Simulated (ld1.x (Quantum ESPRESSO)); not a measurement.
**Pseudopotential generation for technetium: PAW, PBEsol**

Do these settings give a usable potential? It is generated, then checked for transferability, scattering, ghosts and hardness.

Program: ld1.x (Quantum ESPRESSO) 7.5. Reference atom: PBEsol, scalar-relativistic, spherical and spin-unpolarised. All values are calculated.

### 1 The atom and the settings

The settings as typed:

```
element                 : technetium (Tc, Z = 43)
type                    : PAW
frozen core             : [Ar] 3d10
valence charge          : 15
reference configuration : 4s2 4p6 4d5.5 5s1.5 5p0
partial waves           : 4s (bound): rcut 1.65, rcutus 2.05 bohr; 5s (bound): rcut 1.65, rcutus 2.05 bohr; 4p (bound): rcut 1.55, rcutus 1.90 bohr; 5p (bound, empty): rcut 1.55, rcutus 1.90 bohr; 4d (bound): rcut 1.55, rcutus 1.75 bohr; 4d channel at 2.3 Ry: rcut 1.55, rcutus 1.75 bohr; 4f channel at 0.4 Ry: rcut 1.80, rcutus 2.05 bohr; 4f channel at 1.65 Ry: rcut 1.80, rcutus 2.05 bohr
local potential         : all-electron potential smoothed inside 1.60 bohr (lloc = -1)
core correction         : Bessel-smoothed model core inside 1.50 bohr
augmentation charge     : BESSEL, radius 1.35 bohr
```

### 2 Generation

File Tc.in:

```
 &input
   title='Tc', zed=43., rel=1, dft='PBESOL', iswitch=3,
   config='[Kr] 4d5.5 4f-2 5s1.5 5p0',
   nld=4, rlderiv=2.25, eminld=-7.0, emaxld=5.0, deld=0.02
 /
 &inputp
   pseudotype=3, lpaw=.true., tm=.true., lloc=-1, rcloc=1.60,
   nlcc=.true., new_core_ps=.true., rcore=1.50,
   which_augfun='BESSEL', rmatch_augfun=1.35,
   file_pseudopw='Tc.UPF', file_wfcaegen='ae.wfc', file_wfcncgen='nc.wfc', file_beta='beta', file_chi='chi', file_wfcusgen='us.wfc'
 /
8
4S  1  0   2.00   0.00  1.65  2.05  0.0
5S  2  0   1.50   0.00  1.65  2.05  0.0
4P  2  1   6.00   0.00  1.55  1.90  0.0
5P  3  1   0.00   0.00  1.55  1.90  0.0
4D  3  2   5.50   0.00  1.55  1.75  0.0
4D  3  2   0.00   2.30  1.55  1.75  0.0
4F  4  3  -2.00   0.40  1.80  2.05  0.0
4F  4  3  -2.00   1.65  1.80  2.05  0.0
 &test
   configts(1)='4s2 4p6 4d5.5 5s1.5 5p0'
 /
```

Command:

```console
$ ld1.x < Tc.in > Tc.out
```

Output in Tc.out (without the banner and most projector matrices):

```text
     Program LD1 v.7.5
     --------------------------- All-electron run ----------------------------

     Tc
     scalar relativistic calculation

     atomic number is 43.00
     dft =PBESOL   lsd =0 sic =0 latt =0  beta=0.20 tr2=1.0E-14
     Exchange-correlation= PBESOL
                           (   1   4  10   8   0   0   0)
     mesh =1231 r(mesh) = 100.86670 a.u. xmin = -7.00 dx = 0.01250
     1 Ry =  13.60569312 eV, c = 137.03599908

     n l     nl                  e(Ry)          e(Ha)          e(eV)
     1 0     1S 1( 2.00)     -1532.7661      -766.3831    -20854.3457
     2 0     2S 1( 2.00)      -218.5860      -109.2930     -2974.0135
     2 1     2P 1( 6.00)      -195.6579       -97.8290     -2662.0615
     3 0     3S 1( 2.00)       -37.9519       -18.9760      -516.3619
     3 1     3P 1( 6.00)       -30.4269       -15.2134      -413.9786
     4 0     4S 1( 2.00)        -5.2725        -2.6363       -71.7361
     4 1     4P 1( 6.00)        -3.2192        -1.6096       -43.7990
     3 2     3D 1(10.00)       -18.2392        -9.1196      -248.1570
     4 2     4D 1( 5.50)        -0.4067        -0.2034        -5.5341
     5 0     5S 1( 1.50)        -0.3405        -0.1702        -4.6324
     5 1     5P 1( 0.00)        -0.0847        -0.0423        -1.1522

     final scf error:  7.9E-15 reached in  28 iterations

     Etot =   -8566.734537 Ry,   -4283.367269 Ha, -116556.361181 eV

     Ekin =    8845.130331 Ry,    4422.565166 Ha,  120344.128921 eV
     Encl =  -20655.533069 Ry,  -10327.766534 Ha, -281032.844224 eV
     Eh   =    3495.687301 Ry,    1747.843650 Ha,   47561.248671 eV
     Exc  =    -252.019101 Ry,    -126.009551 Ha,   -3428.894550 eV

     normalization and overlap integrals

     s(1S/1S) =  1.000000  <r> =   0.0343  <r2> =    0.0016  r(max) =   0.0224
     s(2S/2S) =  1.000000  <r> =   0.1497  <r2> =    0.0264  r(max) =   0.1257
     s(2P/2P) =  1.000000  <r> =   0.1304  <r2> =    0.0208  r(max) =   0.1004
     s(3S/3S) =  1.000000  <r> =   0.4157  <r2> =    0.1979  r(max) =   0.3730
     s(3P/3P) =  1.000000  <r> =   0.4166  <r2> =    0.2019  r(max) =   0.3638
     s(4S/4S) =  1.000000  <r> =   1.0592  <r2> =    1.2721  r(max) =   0.9525
     s(4P/4P) =  1.000000  <r> =   1.1764  <r2> =    1.5883  r(max) =   1.0266
     s(3D/3D) =  1.000000  <r> =   0.3992  <r2> =    0.1912  r(max) =   0.3131
     s(4D/4D) =  1.000000  <r> =   1.7774  <r2> =    3.9347  r(max) =   1.2857
     s(5S/5S) =  1.000000  <r> =   3.3658  <r2> =   13.0446  r(max) =   2.7907
     s(5P/5P) =  1.000000  <r> =   4.9715  <r2> =   29.4331  r(max) =   3.7671

     ------------------------ End of All-electron run ------------------------

     --------------------- Generating PAW atomic setup --------------------

      Generating local potential from pseudized AE potential:
      Matching radius rcloc =   1.6000

      Local pseudo, rcloc= 1.590 Estimated cut-off energy=     9.95 Ry

      Computing core charge for nlcc:

       r > 1.51 : true rho core
      Core charge pseudized with two Bessel functions
      Integrated core pseudo-charge :   0.20
      Wfc-us  4S rcutus= 2.042  Estimated cut-off energy=    13.77 Ry
      Wfc-us  5S rcutus= 2.042  Estimated cut-off energy=    28.14 Ry
      Wfc-us  4P rcutus= 1.894  Estimated cut-off energy=    23.80 Ry
      Wfc-us  5P rcutus= 1.894  Estimated cut-off energy=    44.10 Ry
      Wfc-us  4D rcutus= 1.757  Estimated cut-off energy=    37.01 Ry
      Wfc-us  4D rcutus= 1.757  Estimated cut-off energy=    57.67 Ry
      Wfc-us  4F rcutus= 2.042  Estimated cut-off energy=    34.13 Ry
      Wfc-us  4F rcutus= 2.042  Estimated cut-off energy=    35.63 Ry

     Required augmentation: BESSEL   radius:    1.350000
     Suggested rho cutoff for augmentation:  84.63 Ry

     Estimated PAW energy = -390.972781 Ryd

     The PAW screened D coefficients
     3.20929     4.92798     0.00000     0.00000     0.00000     0.00000
     0.00000     0.00000
     4.92798     3.65297     0.00000     0.00000     0.00000     0.00000
     0.00000     0.00000
     0.00000     0.00000    -0.01201     0.72927     0.00000     0.00000
     0.00000     0.00000
     0.00000     0.00000     0.72927     0.22459     0.00000     0.00000
     0.00000     0.00000
     0.00000     0.00000     0.00000     0.00000    -0.17445    -0.06999
     0.00000     0.00000
     0.00000     0.00000     0.00000     0.00000    -0.06999    -0.11004
     0.00000     0.00000
     0.00000     0.00000     0.00000     0.00000     0.00000     0.00000
    -0.03611    -0.03896
     0.00000     0.00000     0.00000     0.00000     0.00000     0.00000
    -0.03896    -0.03012

     The PAW descreened D coefficients (US)
     4.03547    -0.21014     0.00000     0.00000     0.00000     0.00000
     0.00000     0.00000
    -0.21014    -1.20454     0.00000     0.00000     0.00000     0.00000
     0.00000     0.00000
     0.00000     0.00000     2.64521    -0.66003     0.00000     0.00000
     0.00000     0.00000
     0.00000     0.00000    -0.66003    -0.77542     0.00000     0.00000
     0.00000     0.00000
     0.00000     0.00000     0.00000     0.00000     0.85499     0.56253
     0.00000     0.00000
     0.00000     0.00000     0.00000     0.00000     0.56253     0.18915
     0.00000     0.00000
     0.00000     0.00000     0.00000     0.00000     0.00000     0.00000
     0.09536     0.19813
     0.00000     0.00000     0.00000     0.00000     0.00000     0.00000
     0.19813     0.34948

     ------------------- End of pseudopotential generation -------------------

     [... the all-electron block is printed once more ...]


     Computing logarithmic derivative in   2.24245
     Computing logarithmic derivative in   2.24245
     Computing the partial wave expansion
     R is outside the sphere for l=    0 j= 0.00
     R is outside the sphere for l=    0 j= 0.00
     R is outside the sphere for l=    1 j= 0.00
     R is outside the sphere for l=    1 j= 0.00
     R is outside the sphere for l=    2 j= 0.00
     R is outside the sphere for l=    2 j= 0.00
     R is outside the sphere for l=    3 j= 0.00
     R is outside the sphere for l=    3 j= 0.00

     ---------------------- Testing the pseudopotential ----------------------

     Tc
     scalar relativistic calculation

     atomic number is 43.00   valence charge is 15.00
     dft = SLA  PW   PSX  PSC   lsd =0 sic =0 latt =0  beta=0.20 tr2=1.0E-14
     mesh =1231 r(mesh) = 100.86670 xmin = -7.00 dx = 0.01250

     n l     nl             e AE (Ry)        e PS (Ry)    De AE-PS (Ry)
     1 0     4S   1( 2.00)       -5.27251       -5.27248       -0.00002
     2 1     4P   1( 6.00)       -3.21917       -3.21915       -0.00002
     3 2     4D   1( 5.50)       -0.40675       -0.40674       -0.00001
     2 0     5S   1( 1.50)       -0.34048       -0.34047       -0.00000
     3 1     5P   1( 0.00)       -0.08468       -0.08468       -0.00000

     eps = 7.4E-15  iter = 38

     Etot =   -8566.734537 Ry,   -4283.367269 Ha, -116556.361181 eV
     Etotps =  -390.972786 Ry,    -195.486393 Ha,   -5319.455746 eV

     Ekin =     225.264515 Ry,     112.632258 Ha,    3064.879863 eV
     Encl =    -498.462260 Ry,    -249.231130 Ha,   -6781.924548 eV
     Ehrt =     134.244125 Ry,      67.122062 Ha,    1826.484366 eV
     Ecxc =    -252.019166 Ry,    -126.009583 Ha,   -3428.895428 eV
     (Ecc =      -0.122074 Ry,      -0.061037 Ha,      -1.660896 eV)

     ---------------------- End of pseudopotential test ----------------------
```

Run time: 7.8 s. Hardware: 1 thread of Neoverse-N1, shared host. (Generation and the later configuration tests together.)

All-electron and pseudo partial waves u(r) = r·R(r), from the program's wave files:

```csv
r (bohr),5s AE,5s PS
0.103,0.1142,0.2154
0.205,-0.0683,0.4122
0.308,-0.1748,0.5795
0.410,-0.1005,0.7025
0.513,0.0446,0.7763
0.615,0.1737,0.7968
0.718,0.2540,0.7668
0.820,0.2793,0.6933
0.923,0.2585,0.5844
1.025,0.2050,0.4537
1.128,0.1301,0.3105
1.230,0.0453,0.1683
1.332,-0.0425,0.0341
1.435,-0.1291,-0.0871
1.538,-0.2103,-0.1911
1.640,-0.2835,-0.2769
1.743,-0.3491,-0.3480
1.845,-0.4057,-0.4059
1.948,-0.4544,-0.4545
2.050,-0.4948,-0.4948
2.153,-0.5282,-0.5282
2.255,-0.5546,-0.5546
2.358,-0.5751,-0.5751
2.460,-0.5900,-0.5900
2.562,-0.6001,-0.6001
2.665,-0.6060,-0.6060
```

### 3 Testing the new file in other configurations

File Tc.test.in:

```
 &input
   title='Tc', zed=43., rel=1, dft='PBESOL', iswitch=2,
   config='[Kr] 4d5.5 4f-2 5s1.5 5p0'
 /
 &test
   file_pseudo='Tc.UPF', nconf=8,
   configts(1)='4s2 4p6 4d5.5 5s1.5 5p0',
   configts(2)='4s2 4p6 4d5 5s2 5p0',
   configts(3)='4s2 4p6 4d5 5s1 5p0',
   configts(4)='4s2 4p6 4d5 5s0 5p0',
   configts(5)='4s2 4p6 4d5 5s1 5p1',
   configts(6)='4s2 4p6 4d6 5s0 5p0',
   configts(7)='4s2 4p6 4d4 5s2 5p0',
   configts(8)='4s2 4p6 4d4 5s0 5p0'
 /
```

Command:

```console
$ ld1.x < Tc.test.in > Tc.test.out
```

Tc.test.out, the pseudopotential blocks:

```text
     ---------------------- Testing the pseudopotential ----------------------

     Tc
     scalar relativistic calculation

     atomic number is 43.00   valence charge is 15.00
     dft =SLA  PW   PSX  PSC   lsd =0 sic =0 latt =0  beta=0.20 tr2=1.0E-14
     mesh =1231 r(mesh) = 100.86670 xmin = -7.00 dx = 0.01250

     n l     nl             e AE (Ry)        e PS (Ry)    De AE-PS (Ry)
     1 0     4S   1( 2.00)       -5.27251       -5.27248       -0.00002
     2 1     4P   1( 6.00)       -3.21917       -3.21915       -0.00002
     3 2     4D   1( 5.50)       -0.40675       -0.40673       -0.00001
     2 0     5S   1( 1.50)       -0.34048       -0.34047       -0.00000
     3 1     5P   1( 0.00)       -0.08468       -0.08468       -0.00000

     eps = 4.3E-15  iter = 27

     Etot =   -8566.734537 Ry,   -4283.367269 Ha, -116556.361181 eV
     Etotps =  -390.972786 Ry,    -195.486393 Ha,   -5319.455743 eV

     Ekin =     225.264515 Ry,     112.632258 Ha,    3064.879868 eV
     Encl =    -498.462260 Ry,    -249.231130 Ha,   -6781.924550 eV
     Ehrt =     134.244125 Ry,      67.122062 Ha,    1826.484366 eV
     Ecxc =    -252.019166 Ry,    -126.009583 Ha,   -3428.895428 eV
     (Ecc =      -0.122074 Ry,      -0.061037 Ha,      -1.660896 eV)

     ---------------------- End of pseudopotential test ----------------------

     ---------------------- Testing the pseudopotential ----------------------

     Tc
     [...]
     n l     nl             e AE (Ry)        e PS (Ry)    De AE-PS (Ry)
     1 0     4S   1( 2.00)       -5.38861       -5.38846       -0.00015
     2 1     4P   1( 6.00)       -3.32950       -3.32922       -0.00027
     3 2     4D   1( 5.00)       -0.49027       -0.49005       -0.00022
     2 0     5S   1( 2.00)       -0.37346       -0.37354        0.00008
     3 1     5P   1( 0.00)       -0.10128       -0.10121       -0.00007

     eps = 9.9E-15  iter = 48

     Etot =   -8566.688916 Ry,   -4283.344458 Ha, -116555.740469 eV
     Etotps =  -390.927303 Ry,    -195.463651 Ha,   -5318.836917 eV
     dEtot_ae =       0.045622 Ry
     dEtot_ps =       0.045483 Ry,   Delta E=       0.000139 Ry

     [...]
     ---------------------- End of pseudopotential test ----------------------

     ---------------------- Testing the pseudopotential ----------------------

     Tc
     [...]
     n l     nl             e AE (Ry)        e PS (Ry)    De AE-PS (Ry)
     1 0     4S   1( 2.00)       -5.94560       -5.94547       -0.00013
     2 1     4P   1( 6.00)       -3.88753       -3.88742       -0.00011
     3 2     4D   1( 5.00)       -1.03749       -1.03746       -0.00002
     2 0     5S   1( 1.00)       -0.84008       -0.84012        0.00004
     3 1     5P   1( 0.00)       -0.50251       -0.50253        0.00002

     eps = 9.2E-15  iter = 29

     Etot =   -8566.086543 Ry,   -4283.043271 Ha, -116547.544766 eV
     Etotps =  -390.324759 Ry,    -195.162380 Ha,   -5310.638893 eV
     dEtot_ae =       0.647995 Ry
     dEtot_ps =       0.648027 Ry,   Delta E=      -0.000032 Ry

     [...]
     ---------------------- End of pseudopotential test ----------------------

     ---------------------- Testing the pseudopotential ----------------------

     Tc
     [...]
     n l     nl             e AE (Ry)        e PS (Ry)    De AE-PS (Ry)
     1 0     4S   1( 2.00)       -6.58101       -6.58059       -0.00041
     2 1     4P   1( 6.00)       -4.52292       -4.52272       -0.00019
     3 2     4D   1( 5.00)       -1.65310       -1.65312        0.00002
     2 0     5S   1( 0.00)       -1.34717       -1.34698       -0.00019
     3 1     5P   1( 0.00)       -0.95185       -0.95198        0.00013

     eps = 8.5E-15  iter = 52

     Etot =   -8564.995815 Ry,   -4282.497908 Ha, -116532.704661 eV
     Etotps =  -389.233927 Ry,    -194.616964 Ha,   -5295.797370 eV
     dEtot_ae =       1.738722 Ry
     dEtot_ps =       1.738858 Ry,   Delta E=      -0.000136 Ry

     [...]
     ---------------------- End of pseudopotential test ----------------------

     ---------------------- Testing the pseudopotential ----------------------

     Tc
     [...]
     n l     nl             e AE (Ry)        e PS (Ry)    De AE-PS (Ry)
     1 0     4S   1( 2.00)       -5.49645       -5.49605       -0.00040
     2 1     4P   1( 6.00)       -3.43754       -3.43729       -0.00025
     3 2     4D   1( 5.00)       -0.59081       -0.59077       -0.00004
     2 0     5S   1( 1.00)       -0.44103       -0.44099       -0.00003
     3 1     5P   1( 1.00)       -0.15452       -0.15454        0.00001

     eps = 6.6E-15  iter = 25

     Etot =   -8566.409499 Ry,   -4283.204750 Ha, -116551.938814 eV
     Etotps =  -390.647802 Ry,    -195.323901 Ha,   -5315.034116 eV
     dEtot_ae =       0.325038 Ry
     dEtot_ps =       0.324984 Ry,   Delta E=       0.000054 Ry

     [...]
     ---------------------- End of pseudopotential test ----------------------

     ---------------------- Testing the pseudopotential ----------------------

     Tc
     [...]
     n l     nl             e AE (Ry)        e PS (Ry)    De AE-PS (Ry)
     1 0     4S   1( 2.00)       -5.68586       -5.68598        0.00012
     2 1     4P   1( 6.00)       -3.64031       -3.64054        0.00023
     3 2     4D   1( 6.00)       -0.84457       -0.84469        0.00013
     2 0     5S   1( 0.00)       -0.74601       -0.74584       -0.00017
     3 1     5P   1( 0.00)       -0.43558       -0.43560        0.00002

     eps = 7.7E-15  iter = 58

     Etot =   -8566.233230 Ry,   -4283.116615 Ha, -116549.540542 eV
     Etotps =  -390.471464 Ry,    -195.235732 Ha,   -5312.634916 eV
     dEtot_ae =       0.501308 Ry
     dEtot_ps =       0.501322 Ry,   Delta E=      -0.000014 Ry

     [...]
     ---------------------- End of pseudopotential test ----------------------

     ---------------------- Testing the pseudopotential ----------------------

     Tc
     [...]
     n l     nl             e AE (Ry)        e PS (Ry)    De AE-PS (Ry)
     1 0     4S   1( 2.00)       -6.22872       -6.22817       -0.00055
     2 1     4P   1( 6.00)       -4.15563       -4.15470       -0.00093
     3 2     4D   1( 4.00)       -1.24756       -1.24680       -0.00076
     2 0     5S   1( 2.00)       -0.93407       -0.93447        0.00040
     3 1     5P   1( 0.00)       -0.56737       -0.56712       -0.00025

     eps = 5.4E-15  iter = 42

     Etot =   -8565.832361 Ry,   -4282.916181 Ha, -116544.086449 eV
     Etotps =  -390.071226 Ry,    -195.035613 Ha,   -5307.189395 eV
     dEtot_ae =       0.902176 Ry
     dEtot_ps =       0.901560 Ry,   Delta E=       0.000616 Ry

     [...]
     ---------------------- End of pseudopotential test ----------------------

     ---------------------- Testing the pseudopotential ----------------------

     Tc
     [...]
     n l     nl             e AE (Ry)        e PS (Ry)    De AE-PS (Ry)
     1 0     4S   1( 2.00)       -7.61358       -7.61163       -0.00195
     2 1     4P   1( 6.00)       -5.53615       -5.53469       -0.00146
     3 2     4D   1( 4.00)       -2.58222       -2.58157       -0.00065
     2 0     5S   1( 0.00)       -2.02983       -2.02926       -0.00057
     3 1     5P   1( 0.00)       -1.55725       -1.55768        0.00043

     eps = 4.4E-15  iter = 48

     Etot =   -8562.887121 Ry,   -4281.443561 Ha, -116504.014420 eV
     Etotps =  -387.125386 Ry,    -193.562693 Ha,   -5267.109208 eV
     dEtot_ae =       3.847416 Ry
     dEtot_ps =       3.847399 Ry,   Delta E=       0.000017 Ry

     [...]
     ---------------------- End of pseudopotential test ----------------------
```

The tests as a table, with energies relative to 4s2 4p6 4d5.5 5s1.5 5p0. The frozen-core shift comes from a second all-electron run, not shown, with the core orbitals held at their reference shape; it is that run's ΔE less the relaxed one.

```tsv
valence configuration	charge	ΔE all-electron (eV)	error AE − PS (meV)	frozen-core shift (meV)
4s2 4p6 4d5 5s2 5p0	0	0.621	+1.9	-1.7
4s2 4p6 4d5 5s1 5p0	+1	8.816	-0.4	-0.3
4s2 4p6 4d5 5s0 5p0	+2	23.657	-1.9	+1.7
4s2 4p6 4d5 5s1 5p1	0	4.422	+0.7	-1.2
4s2 4p6 4d6 5s0 5p0	+1	6.821	-0.2	+3.2
4s2 4p6 4d4 5s2 5p0	+1	12.275	+8.4	-3.8
4s2 4p6 4d4 5s0 5p0	+3	52.347	+0.2	+0.9
```

### 4 Logarithmic derivatives

Taken from the files of the generation run. The phase is arctan(r·u′/u) with u = r·R, unwrapped, with energies in Ry. A pole is an energy at which the radial function vanishes at the test radius. The pseudo phase is shifted by a multiple of π to meet the all-electron one at the reference energy. Levels narrower than the energy grid can be missing from the poles. Left out: p, where the overlap operator is not positive , so their phases aren't trusted. The last column is the largest difference on the grid between −1 and +1 Ry.

| channel | radius (bohr) | reference (Ry) | poles AE | poles PS | window around the reference with phases within 0.05 rad (Ry) | largest difference near zero (rad) |
| --- | --- | --- | --- | --- | --- | --- |
| s | 2.24 | -0.34 | -5.16, 4.72 | -5.16, 4.87 | the whole range | 0.003 |
| d | 2.24 | -0.41 | 0.44 | 0.44 | the whole range | 0.000 |
| f | 2.24 | 0.40 | 4.03 | 4.06 | the whole range | 0.000 |

Phases (rad) along the scan:

```csv
E (Ry),s AE,s PS,f AE,f PS
-7.00,1.365,1.365,1.415,1.416
-6.48,1.344,1.344,1.410,1.411
-5.96,1.298,1.299,1.405,1.405
-5.44,0.757,0.758,1.398,1.399
-4.92,-1.687,-1.687,1.391,1.391
-4.40,-1.755,-1.755,1.383,1.383
-3.88,-1.789,-1.788,1.374,1.374
-3.36,-1.819,-1.818,1.363,1.364
-2.84,-1.851,-1.851,1.351,1.351
-2.32,-1.892,-1.892,1.336,1.336
-1.80,-1.947,-1.947,1.317,1.317
-1.28,-2.029,-2.029,1.294,1.294
-0.76,-2.164,-2.164,1.263,1.263
-0.24,-2.424,-2.424,1.220,1.220
0.28,-2.968,-2.967,1.155,1.155
0.80,-3.715,-3.712,1.043,1.043
1.32,-4.167,-4.163,0.811,0.811
1.84,-4.383,-4.380,0.194,0.194
2.36,-4.501,-4.497,-0.795,-0.795
2.88,-4.575,-4.571,-1.255,-1.254
3.40,-4.627,-4.622,-1.446,-1.443
3.92,-4.666,-4.660,-1.554,-1.548
4.44,-4.697,-4.691,-1.633,-1.623
4.96,-4.724,-4.717,-1.706,-1.687
```

### 5 Cutoff and ghost test in a Bessel basis

A separate test, outside the generator: the pseudo-atom's Hamiltonian at the reference potential is diagonalised in spherical Bessel functions j_l(qr) that vanish at 20 bohr, with q² up to the cutoff.

No cutoffs are read. The overlap operator is not positive in p (lowest eigenvalue -0.198), so the test is not defined there. The ghost test is not conclusive.

### 6 What came out

| quantity | value |
| --- | --- |
| cutoffs | not determined |
| bound ghosts | not determined |
| largest test error (AE − PS) | +8.4 meV, for 4s2 4p6 4d4 5s2 5p0 |
| largest phase difference near zero energy, channels read | 0.003 rad |
| lowest eigenvalue of the overlap (Bessel basis) | -0.198 (p) |

What this shows: The overlap operator is not positive definite in p, so a plane-wave run would break down once the basis is large enough. By total energies transferability is good: the largest error is 8.4 meV on 12.3 eV, for 4s2 4p6 4d4 5s2 5p0. No cutoffs are read. Ghosts could not be judged. Near zero energy the phases of the channels with partial waves that could be evaluated agree within 0.003 rad.
